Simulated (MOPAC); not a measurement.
# GaNH3Br (SMILES [NH2][GaH][Br]) at 5 levels

Wanted: a comparison of 5 runs (MNDO, PM3, PM6, PM6-D3H4, PM7) of GaNH3Br. 

Program for the calculation: MOPAC 23.2.5.

5 further runs of the same task are left out: 1 that didn't finish, 4 set aside as unsound or not needed.

## Step 1: The structure to begin with

The species is GaNH3Br (6 atoms), meant as a singlet with charge 0. SMILES: `[NH2][GaH][Br]`. The shape is that of a PBE0-D4/def2-TZVP optimisation.

Bond lengths: N1–Ga2 1.800 Å, Ga2–Br3 2.293 Å, N1–H4 1.005 Å, N1–H5 1.006 Å, Ga2–H6 1.547 Å. Angles: N1–Ga2–Br3 113.9°, N1–Ga2–H6 125.6°, Br3–Ga2–H6 120.5°, Ga2–N1–H4 124.2°, Ga2–N1–H5 123.0°, H4–N1–H5 112.9°.

## Step 2: Energy and forces at MNDO (run 1)

Input file brgah3n.mop:

```
MNDO 1SCF BONDS DISP GRADIENTS AUX(PRECISION=6) THREADS=1
BrGaH3N

N -0.577800 1 0.217600 1 -0.823700 1
Ga 0.349600 1 0.051800 1 0.710300 1
Br 1.605200 1 -1.863400 1 0.833300 1
H -1.177000 1 0.995300 1 -1.039700 1
H -0.547200 1 -0.468200 1 -1.558400 1
H 0.347300 1 1.066900 1 1.878100 1
```

On the command line:

```sh
$ mopac brgah3n.mop
```

brgah3n.out:

```text
MOPAC v23.2.5
MNDO CALCULATION RESULTS
[...]
           Empirical Formula: H3 N Ga Br  =     6 atoms
      MOLECULAR POINT GROUP   :   Cs
[...]
     SCF FIELD WAS ACHIEVED
[...]
                              SUM =         56.04892 KCAL/MOL = FINAL HEAT OF FORMATION
          TOTAL ENERGY            =       -654.60138 EV
          ELECTRONIC ENERGY       =      -1281.41561 EV
          CORE-CORE REPULSION     =        626.81423 EV
          COSMO AREA              =        109.29 SQUARE ANGSTROMS
          COSMO VOLUME            =         93.78 CUBIC ANGSTROMS
          GRADIENT NORM           =         83.79737          =       34.21013 PER ATOM
          IONIZATION POTENTIAL    =         10.109285 EV
          HOMO LUMO ENERGIES (EV) =        -10.109 -2.341
          NO. OF FILLED LEVELS    =          9
          MOLECULAR WEIGHT        =        166.6694         POINT GROUP:  Cs
[...]
              NET ATOMIC CHARGES AND DIPOLE CONTRIBUTIONS
  ATOM NO.   TYPE          CHARGE      No. of ELECS.   s-Pop       p-Pop
    1          N          -0.582608        5.5826     1.52579     4.05681
    2         Ga           0.765936        2.2341     0.72194     1.51212
    3         Br          -0.426401        7.4264     1.98546     5.44095
    4          H           0.128034        0.8720     0.87197
    5          H           0.137513        0.8625     0.86249
    6          H          -0.022475        1.0225     1.02247
 DIPOLE           X         Y         Z       TOTAL
 POINT-CHG.    -1.507     3.586     1.340     4.114
 HYBRID        -0.505    -0.360    -1.353     1.488
 SUM           -2.012     3.226    -0.013     3.802
[...]
 * JOB ENDED NORMALLY *
[...]
```

Wall time 0.04 s (1 thread of AMD EPYC 9R14 (Zen 4), shared host).

## Step 3: Energy and gradient at PM3 (run 2)

Input file job.mop:

```
DISP BONDS GRADIENTS 1SCF PM3 AUX(PRECISION=6) T=10M THREADS=1
BrGaH3N gradient

N     -0.577800 +1     0.217600 +1    -0.823700 +1
Ga     0.349600 +1     0.051800 +1     0.710300 +1
Br     1.605200 +1    -1.863400 +1     0.833300 +1
H     -1.177000 +1     0.995300 +1    -1.039700 +1
H     -0.547200 +1    -0.468200 +1    -1.558400 +1
H      0.347300 +1     1.066900 +1     1.878100 +1
```

On the command line:

```sh
$ mopac job.mop
```

job.out:

```text
MOPAC v23.2.5
PM3 CALCULATION RESULTS
[...]
           Empirical Formula: H3 N Ga Br  =     6 atoms
      MOLECULAR POINT GROUP   :   Cs
[...]
     SCF FIELD WAS ACHIEVED
[...]
                              SUM =          0.82359 KCAL/MOL = FINAL HEAT OF FORMATION
          TOTAL ENERGY            =       -622.33973 EV
          ELECTRONIC ENERGY       =      -1248.47845 EV
          CORE-CORE REPULSION     =        626.13872 EV
          COSMO AREA              =        109.29 SQUARE ANGSTROMS
          COSMO VOLUME            =         93.78 CUBIC ANGSTROMS
          GRADIENT NORM           =         55.20254          =       22.53634 PER ATOM
          IONIZATION POTENTIAL    =         10.939738 EV
          HOMO LUMO ENERGIES (EV) =        -10.940 -2.882
          NO. OF FILLED LEVELS    =          9
          MOLECULAR WEIGHT        =        166.6694         POINT GROUP:  Cs
[...]
              NET ATOMIC CHARGES AND DIPOLE CONTRIBUTIONS
  ATOM NO.   TYPE          CHARGE      No. of ELECS.   s-Pop       p-Pop
    1          N          -0.118754        5.1188     1.38752     3.73123
    2         Ga           0.490337        2.5097     1.14906     1.36060
    3         Br          -0.514898        7.5149     1.68059     5.83431
    4          H           0.056736        0.9433     0.94326
    5          H           0.050957        0.9490     0.94904
    6          H           0.035623        0.9644     0.96438
 DIPOLE           X         Y         Z       TOTAL
 POINT-CHG.    -3.212     4.946    -0.262     5.903
 HYBRID        -0.444    -0.388    -1.273     1.403
 SUM           -3.656     4.557    -1.535     6.041
[...]
 * JOB ENDED NORMALLY *
[...]
```

Run time: 0.04 s. Hardware: 1 thread of AMD EPYC 9R14 (Zen 4), shared host.

Runs 3 to 4 aren't shown in full; the table further down has their settings and results.

## Step 4: Energy and forces at PM7 (run 5)

Input file job.mop:

```
PM7 1SCF DISP GRADIENTS BONDS AUX(PRECISION=9) THREADS=1
BrGaH3N, PM7

N -0.577800 1 0.217600 1 -0.823700 1
Ga 0.349600 1 0.051800 1 0.710300 1
Br 1.605200 1 -1.863400 1 0.833300 1
H -1.177000 1 0.995300 1 -1.039700 1
H -0.547200 1 -0.468200 1 -1.558400 1
H 0.347300 1 1.066900 1 1.878100 1
```

On the command line:

```sh
$ mopac job.mop
```

job.out:

```text
MOPAC v23.2.5
PM7 CALCULATION RESULTS
[...]
           Empirical Formula: H3 N Ga Br  =     6 atoms
      MOLECULAR POINT GROUP   :   Cs
[...]
     SCF FIELD WAS ACHIEVED
[...]
                              SUM =        -27.07936 KCAL/MOL = FINAL HEAT OF FORMATION
          TOTAL ENERGY            =       -510.31225 EV
          ELECTRONIC ENERGY       =      -1137.55836 EV
          CORE-CORE REPULSION     =        627.24611 EV
          COSMO AREA              =        109.29 SQUARE ANGSTROMS
          COSMO VOLUME            =         93.78 CUBIC ANGSTROMS
          GRADIENT NORM           =         40.74819          =       16.63538 PER ATOM
          IONIZATION POTENTIAL    =          9.884321 EV
          HOMO LUMO ENERGIES (EV) =         -9.884  0.355
          NO. OF FILLED LEVELS    =          9
          MOLECULAR WEIGHT        =        166.6694         POINT GROUP:  Cs
[...]
              NET ATOMIC CHARGES AND DIPOLE CONTRIBUTIONS
  ATOM NO.   TYPE          CHARGE      No. of ELECS.   s-Pop       p-Pop       d-Pop
    1          N          -0.852499        5.8525     1.56666     4.28584
    2         Ga           0.501772        2.4982     1.14144     1.35679
    3         Br          -0.308733        7.3087     1.94193     5.36519     0.00162
    4          H           0.288011        0.7120     0.71199
    5          H           0.286511        0.7135     0.71349
    6          H           0.084938        0.9151     0.91506
 DIPOLE           X         Y         Z       TOTAL
 POINT-CHG.    -1.411     3.165     1.032     3.616
 HYBRID        -0.520    -0.329    -1.346     1.480
 SUM           -1.932     2.836    -0.314     3.446
[...]
 * JOB ENDED NORMALLY *
[...]
```

Wall time 0.04 s (1 thread of AMD EPYC 9R14 (Zen 4), shared host).

## Step 5: All runs side by side

```csv
run,level,heat of formation (kcal/mol),dipole moment (D),HOMO energy (eV),LUMO energy (eV),wall time
1,MNDO,56.05,3.80,-10.11,-2.34,0.04 s
2,PM3,0.82,6.04,-10.94,-2.88,0.04 s
3,PM6,-16.39,2.82,-10.17,-0.23,0.04 s
4,PM6-D3H4,-14.02,2.82,-10.17,-0.23,0.04 s
5,PM7,-27.08,3.45,-9.88,0.35,0.04 s
```

## Step 6: Summary of results

| quantity | value |
| --- | --- |
| run 5: total energy | -18.75363 Eh |
| run 5: dipole moment | 3.45 D |
| run 5: HOMO energy | -9.88 eV |
| run 5: LUMO energy | 0.35 eV |
| run 5: HOMO–LUMO gap | 10.24 eV |
| run 5: dispersion energy | -0.88 kJ/mol |
| run 5: heat of formation at this unrelaxed shape | -27.1 kcal/mol |
| run 5: largest force on an atom | 1.237 eV/Å |

What this shows: The dipole moment (its size) runs from 2.82 D (PM6) to 6.04 D (PM3). The HOMO–LUMO gap runs from 7.77 eV (MNDO) to 10.24 eV (PM7). Force-field and semi-empirical energies have zeros of their own, so their totals don't compare. All runs together took 0.2 s, the longest 0.04 s.
